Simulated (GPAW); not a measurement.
# GdO (Pm-3m) in GPAW: further runs

The runs below take GdO through single point from a typed occupation, with r2SCAN+U.

All numbers are computed with GPAW 26.7.0; they aren't measurements. Logs are shortened: lines on timing, memory, paths and dates and some standing lists are left out, and cuts for length are marked. The log counts tension as positive stress, the text compression.

## Step 1: The crystal as given

The structure is cubic, space group Pm-3m (No. 221). Conventional cell: a = 2.802 Å, b = 2.802 Å, c = 2.802 Å, α = 90.00°, β = 90.00°, γ = 90.00°. Gd (site symmetry m-3m) has 8 O at 2.43 Å as nearest neighbours. Around O (site symmetry m-3m) lie 8 Gd at 2.43 Å.

The cell comes from a database or a generator and needn't be the stable form of this composition.

## Step 2: Single point from a typed occupation, r2SCAN+U, collinear spin, ferromagnetic start

File run.py:

```python
import numpy as np
from ase.io import read
from ase.units import Ha
from gpaw import PW
from gpaw.dft import DFT
from gpaw.hubbard import aoom

atoms = read('GdO.xyz')
atoms.set_initial_magnetic_moments([7.0, 0.0])

def hold(setup, l, U, n_smm):
    """Build the Hubbard potential of this atom from a typed occupation matrix."""
    free = setup.hubbard_u.calculate

    def calculate(setup, D_sii):
        energy, dH_sii = free(setup, D_sii)
        m = 2 * l + 1
        first = np.cumsum([0] + [2 * x + 1 for x in setup.l_j])
        blocks = [slice(first[j], first[j] + m) for j, x in enumerate(setup.l_j) if x == l]
        for s, n_mm in enumerate(n_smm):
            _, V_ii = aoom(D_sii[s], l, setup.l_j, setup.n_j, setup.N0_q)
            for i1 in blocks:
                for i2 in blocks:
                    V_ii[i1, i2] *= U / Ha / 2 * (np.eye(m) - 2 * np.array(n_mm))
            dH_sii[s] = V_ii
        return energy, dH_sii

    setup.hubbard_u.calculate = calculate
    return free

# occupation matrices [spin][m][m'] in real spherical harmonics, m = -l ... l
start = {
    0: [[[1.0, 0.0, 0.0, 0.0, 0.0, 0.0, 0.0],
         [0.0, 1.0, 0.0, 0.0, 0.0, 0.0, 0.0],
         [0.0, 0.0, 1.0, 0.0, 0.0, 0.0, 0.0],
         [0.0, 0.0, 0.0, 1.0, 0.0, 0.0, 0.0],
         [0.0, 0.0, 0.0, 0.0, 1.0, 0.0, 0.0],
         [0.0, 0.0, 0.0, 0.0, 0.0, 1.0, 0.0],
         [0.0, 0.0, 0.0, 0.0, 0.0, 0.0, 1.0]],
        [[0.0, 0.0, 0.0, 0.0, 0.0, 0.0, 0.0],
         [0.0, 0.0, 0.0, 0.0, 0.0, 0.0, 0.0],
         [0.0, 0.0, 0.0, 0.0, 0.0, 0.0, 0.0],
         [0.0, 0.0, 0.0, 0.0, 0.0, 0.0, 0.0],
         [0.0, 0.0, 0.0, 0.0, 0.0, 0.0, 0.0],
         [0.0, 0.0, 0.0, 0.0, 0.0, 0.0, 0.0],
         [0.0, 0.0, 0.0, 0.0, 0.0, 0.0, 0.0]]],
}

dft = DFT(atoms,
          mode=PW(600),
          xc='MGGA_X_R2SCAN+MGGA_C_R2SCAN',
          kpts={'size': (7, 7, 7), 'gamma': True},
          occupations={'name': 'methfessel-paxton', 'order': 0, 'width': 0.05},
          setups={0: ':f,7.0'},
          nbands=28,
          convergence={'density': 0.0001, 'energy': 1e-05},
          maxiter=120,
          symmetry={'point_group': False},
          converge=False,
          txt='gpaw.txt')
free = {a: hold(dft.setups[a], l, 7, start[a]) for a, l in {0: 3}.items()}
dft.converge(steps=11)
for a, calculate in free.items():
    dft.setups[a].hubbard_u.calculate = calculate
dft.converge()
print(f'Energy: {dft.calculate_energy():.6f} eV')
print('Forces (eV/A):')
print(dft.calculate_forces().round(4))
print('Stress (eV/A^3):', dft.calculate_stress().round(6))
print('Moments:', dft.magmoms()[1][:, 2].round(3))
dft.write_converged()
dft.write_gpw_file('gs.gpw')
for a, l in {0: 3}.items():
    setup = dft.setups[a]
    for s, D_ii in enumerate(dft.density.D_asii[a]):
        n_mm = aoom(D_ii, l, setup.l_j, setup.n_j, setup.N0_q)[0]
        print(f'atom {a} spin {s} trace {n_mm.trace():.4f} eigenvalues', *np.linalg.eigvalsh(n_mm).round(3))
        np.savetxt(f'occupation-{a}-{s}.dat', n_mm, fmt='%8.4f')
```

File GdO.xyz:

```xyz
2
Lattice="2.8018137600 0.0000000000 0.0000000000 0.0000000000 2.8018137600 0.0000000000 0.0000000000 0.0000000000 2.8018137600" Properties=species:S:1:pos:R:3 pbc="T T T"
Gd     0.0000000000      0.0000000000      0.0000000000
O      1.4009068800      1.4009068800      1.4009068800
```

Potentials or basis: GPAW PAW data sets (gpaw-data 1.2.1), pw.

Launch:

```sh
$ OMP_NUM_THREADS=1 python run.py
```

gpaw.txt:

```text
Diagonalizing LCAO Hamiltonian
Converting LCAO to pw mode
   .------.
  /|      |
 * |      |
 | .-O----.
 |/      /
 Gd-----*

Atoms  # Å, Bohr magnetons
|   | symbol |        x |        y |        z |    initial magnetic moments |
|---|--------|----------|----------|----------|-----------------------------|
| 0 |     Gd | 0.000000 | 0.000000 | 0.000000 | ( 0.0000,  0.0000,  7.0000) |
| 1 |      O | 1.400907 | 1.400907 | 1.400907 | ( 0.0000,  0.0000,  0.0000) |

Unit cell  # Å
| periodic |        x |        y |        z |  lengths |    angles |
|----------|----------|----------|----------|----------|-----------|
|      yes | 2.801814 | 0.000000 | 0.000000 | 2.801814 | 90.000000 |
|      yes | 0.000000 | 2.801814 | 0.000000 | 2.801814 | 90.000000 |
|      yes | 0.000000 | 0.000000 | 2.801814 | 2.801814 | 90.000000 |

Number of symmetries: 1
Symmetry operations  # r_c * U_cc + t_c -> r_c
|   | kind |            matrix            |
|---|------|------------------------------|
| 0 |  E   |  1, 0, 0,  0, 1, 0,  0, 0, 1 |

BZ-sampling:
  Number of BZ points: 343
  Number of IBZ points: 172

  Monkhorst-Pack size: [7, 7, 7]
  Monkhorst-Pack shift: [0, 0, 0]

K-points  # in reciprocal-cell coordinates
|     |                                coordinates |     weight |
|-----|--------------------------------------------|------------|
|   0 | (  0.00000000,   0.00000000,   0.00000000) | 0.00291545 |
|   1 | (  0.00000000,   0.00000000,   0.14285714) | 0.00583090 |
|   2 | (  0.00000000,   0.00000000,   0.28571429) | 0.00583090 |
|   3 | (  0.00000000,   0.00000000,   0.42857143) | 0.00583090 |
|   4 | (  0.00000000,   0.14285714,  -0.42857143) | 0.00583090 |
|   5 | (  0.00000000,   0.14285714,  -0.28571429) | 0.00583090 |
|   6 | (  0.00000000,   0.14285714,  -0.14285714) | 0.00583090 |
|   7 | (  0.00000000,   0.14285714,   0.00000000) | 0.00583090 |
|   8 | (  0.00000000,   0.14285714,   0.14285714) | 0.00583090 |
|   9 | (  0.00000000,   0.14285714,   0.28571429) | 0.00583090 |
| ... |                                            |            |
| 171 | (  0.42857143,   0.42857143,   0.42857143) | 0.00583090 |

Plane wave coefficients: 742
Cutoff: 600.0 eV

Spin-components: 2 (collinear spins)
Bands:           28
Projectors:      13
Spin-degeneracy: 1
Datatype:        complex128

Parallelization:
  kpt:    1
  domain: 1
  band:   1

Density:
  Valence electrons: 24.0
  Components: 2
  Grid points: [16 16 16]
  Charge: 0.0  # |e|

Potential:
  Grid points: [16 16 16]

species:
  Gd:
    name:    Gadolinium
    Z:       64.0
    valence: 18
    core:    46
    charge:  0.0  # [|e|]
    Hubbard: {U: 7.0,  # eV
              l: 3,
              scale: True}
    compensation charges:
      type: gauss
      rc: 0.35  # [Å]
      lmax: 2
    cutoffs:
      filter: 1.17  # [Å]
      core: 1.83  # [Å]
    projectors
    | kind |    occ | energy [eV] | rcut [Å] |
    |------|--------|-------------|----------|
    |   5s |  2.000 |     -49.740 |    1.164 |
    |   6s |  2.000 |      -4.126 |    1.164 |
    |   5p |  6.000 |     -27.264 |    1.164 |
    |   6p |  0.000 |      -1.333 |    1.164 |
    |   5d |  1.000 |      -2.532 |    1.164 |
    |   4f |  7.000 |      -8.689 |    1.164 |
    |    d |        |      24.679 |    1.164 |
    |    f |        |      18.522 |    1.164 |

    Using partial waves for Gd as LCAO basis

  O:
    name:    Oxygen
    Z:       8.0
    valence: 6
    core:    2
    charge:  0.0  # [|e|]
    compensation charges:
      type: gauss
      rc: 0.21  # [Å]
      lmax: 2
    cutoffs:
      filter: 1.17  # [Å]
      core: 0.83  # [Å]
    projectors
    | kind |    occ | energy [eV] | rcut [Å] |
    |------|--------|-------------|----------|
    |   2s |  2.000 |     -23.961 |    0.688 |
    |   2p |  4.000 |      -9.029 |    0.598 |
    |    s |        |       3.251 |    0.688 |
    |    p |        |      18.182 |    0.598 |
    |    d |        |       0.000 |    0.619 |

    Using partial waves for O as LCAO basis

Reference energy: -308742.426226  # eV

eigensolver:
  PPCG
  Converge bands: occupied
  niter=2

density mixing:
  MSR1-Mixer
  Pratt-step length: 0.05
  Maximum mixing coefficient: 0.75
  Old densities: 10
  SVD Regularization: 0.005
  Good broyden scale: 1.0
  Trust region scale: 1.0
  Backstep threshold: 4.0
  History deletion threshold: 6.0
  Fourier metric: weight=20.0, sigma=0.015

occupation numbers:
  Methfessel-Paxton:
    width: 0.0500  # eV
    order: 0

poisson solver:
  ecut: 4800.0  # eV

xc functional:
  name: MGGA_X_R2SCAN+MGGA_C_R2SCAN with 2 nearest neighbor stencil

convergence criteria:
- Maximum integral of absolute [dens]ity change: 0.0001 electrons / valence electron
- Maximum [total energy] change in last 3 cyles: 1e-05 eV / valence electron
- Maximum integral of absolute [eigenst]ate change: 4e-08 eV^2 / valence electron
maximum number of iterations: 120

SCF iterations
|iter     | |      energy | eigst |  dens |  magmom |
|---------|-|-------------|-------|-------|---------|
|iter:   1| |  -52.485409 | +0.01 |       |  +6.9972|
|iter:   2| |  -42.175973 | -1.45 | -0.88 |  +7.0104|
|iter:   3| |  -38.742960 | -1.31 | -0.94 |  +7.1206|
|iter:   4| |  -38.306972 | -1.99 | -1.20 |  +7.1751|
|iter:   5| |  -38.082246 | -1.73 | -1.32 |  +7.2383|
|iter:   6| |  -38.081862 | -3.71 | -1.87 |  +7.2527|
|iter:   7| |  -38.082623 | -4.39 | -2.14 |  +7.2725|
|iter:   8| |  -38.082334 | -4.84 | -2.72 |  +7.2786|
|iter:   9| |  -38.082465 | -5.96 | -3.30 |  +7.2843|
|iter:  10| |  -38.082832 | -5.30 | -3.37 |  +7.2992|
convergence criteria:
- Maximum integral of absolute [dens]ity change: 0.0001 electrons / valence electron
- Maximum [total energy] change in last 3 cyles: 1e-05 eV / valence electron
- Maximum integral of absolute [eigenst]ate change: 4e-08 eV^2 / valence electron
maximum number of iterations: 120

SCF iterations
|iter     | |      energy | eigst |  dens |  magmom |
|---------|-|-------------|-------|-------|---------|
|iter:   1| |  -38.083337 | -7.83c|       |  +7.3192|
|iter:   2| |  -38.083322 | -6.39 | -3.34 |  +7.3197|
|iter:   3| |  -38.083443c| -5.73 | -3.37 |  +7.3238|
|iter:   4| |  -38.083407c| -5.93 | -3.24 |  +7.3235|
|iter:   5| |  -38.083532c| -6.11 | -3.48 |  +7.3304|
|iter:   6| |  -38.083563c| -6.44 | -3.70 |  +7.3336|
|iter:   7| |  -38.083569c| -7.07 | -3.90 |  +7.3344|
|iter:   8| |  -38.083570c| -7.52c| -4.60c|  +7.3344|
SCF steps: 8
Energy contributions relative to reference atoms: (reference = -308742.426226)

Energy contributions:
  Kinetic:          72.990998
  Coulomb:         -59.157502
  Zero:             -1.082359
  External:          0.000000
  Xc:              -50.834322
  Entropy:          -0.000771
  Spinorbit:         0.000000
  ----------------------------
  Free energy:     -38.083956
  Extrapolated:    -38.083570

Forces  # eV/Ang
|        x |        y |        z |
|----------|----------|----------|
|  0.00000 |  0.00000 | -0.00000 |  # Gd   0
| -0.00000 | -0.00000 |  0.00000 |  # O    1

Stress tensor  # eV/Ang^3
|         x |         y |         z |
|-----------|-----------|-----------|
| -0.293933 |  0.000000 | -0.000000 |
|  0.000000 | -0.293933 |  0.000000 |
| -0.000000 |  0.000000 | -0.293933 |

Total magnetic moment: (0.000000, 0.000000, 7.334417)

Local magnetic moments
|        x |        y |         z |
|----------|----------|-----------|
| 0.000000 | 0.000000 |  7.102653 |  # Gd   0
| 0.000000 | 0.000000 | -0.035246 |  # O    1

Fermi level: 18.255
Eigenvalues  # (at kpt = [0.000, 0.000, 0.000])
| band index |      eig [eV] | occ [0-1] |      eig [eV] | occ [0-1] |
|------------|---------------|-----------|---------------|-----------|
|          0 |       -30.230 |     1.000 |       -26.508 |     1.000 |
|        ... |               |           |               |           |
|          6 |         8.711 |     1.000 |        12.974 |     1.000 |
|          7 |         8.711 |     1.000 |        12.974 |     1.000 |
|          8 |         8.772 |     1.000 |        15.631 |     1.000 |
|          9 |         8.772 |     1.000 |        15.631 |     1.000 |
|         10 |         8.772 |     1.000 |        22.605 |     0.000 |
|         11 |         8.871 |     1.000 |        22.605 |     0.000 |
|         12 |        13.188 |     1.000 |        22.605 |     0.000 |
|         13 |        13.188 |     1.000 |        22.707 |     0.000 |
|         14 |        13.188 |     1.000 |        23.178 |     0.000 |
|         15 |        14.123 |     1.000 |        23.369 |     0.000 |
|         16 |        14.123 |     1.000 |        23.369 |     0.000 |
|         17 |        21.148 |     0.000 |        23.369 |     0.000 |
|         18 |        25.439 |     0.000 |        27.100 |     0.000 |
|         19 |        25.439 |     0.000 |        27.100 |     0.000 |
|         20 |        25.439 |     0.000 |        27.100 |     0.000 |
|        ... |               |           |               |           |
|         27 |        40.302 |     0.000 |        43.055 |     0.000 |

No gap
No difference between direct/indirect transitions
Writing to gs.gpw (mode='')

  __  _  _
 | _ |_)|_||  |
 |__||  | ||/\| - 26.7.0

Input parameters:
  mode=PW(ecut=600.0),
  convergence={'density': 0.0001, 'energy': 1e-05},
  kpts=MonkhorstPack(size=(7, 7, 7), gamma=True),
  maxiter=120,
  nbands=28,
  occupations=Occupations(name='methfessel-paxton', order=0, width=0.05),
  setups={0: ':f,7.0'},
  symmetry=Symmetry(point_group=False),
  xc=XC(name='MGGA_X_R2SCAN+MGGA_C_R2SCAN')
# Writing to gs.gpw (mode='')
```

It took 17 min on 1 thread of Intel Xeon at 2.50GHz (Skylake/Cascade Lake), shared host; peak memory 1.1 GiB.

What came out:

- Free energy: -38.0840 eV
- Pressure: 47.1 GPa
- Band gap on the k mesh: none (metal or under the smearing width)
- Net moment: 7.33 μB per cell
- Site moments: Gd +7.10; O -0.04 μB

Levels at points of the mesh, in eV from the Fermi level:
Spin up:
```tsv
k point	band 14	band 15	band 16	band 17	band 18	band 19
(0.00, 0.00, 0.00)	-5.07	-5.07	-4.13	-4.13	2.89	7.18
```
Spin down:
```tsv
k point	band 6	band 7	band 8	band 9	band 10	band 11
(0.00, 0.00, 0.00)	-5.28	-5.28	-5.28	-2.62	-2.62	4.35
```

Eigenvalues of the final occupation matrices:
```tsv
site	spin	trace	eigenvalues
atom 1 	1	7.04	1.00 1.00 1.00 1.01 1.01 1.01 1.01
atom 1 	2	0.04	0.00 0.00 0.00 0.01 0.01 0.01 0.01
```

Caveat: the cutoff is short for stress and forces, so pressures can be off by a GPa or more; one-centre terms of the f shell are cut off; the occupation matrix was held by a function in the script for the first cycles and then freed; the end state hangs on it; the pressure on the cell as given is tens of GPa; the PAW data sets were made with another functional, which shifts forces and pressure a little; spin-orbit coupling is left out, which moves the levels of the heavy elements; a cell with one magnetic atom can't hold antiferromagnetic order, which such compounds often take. The state reached can hang on the start; a lower one may exist.

(Part 1 of 3 ends here.)
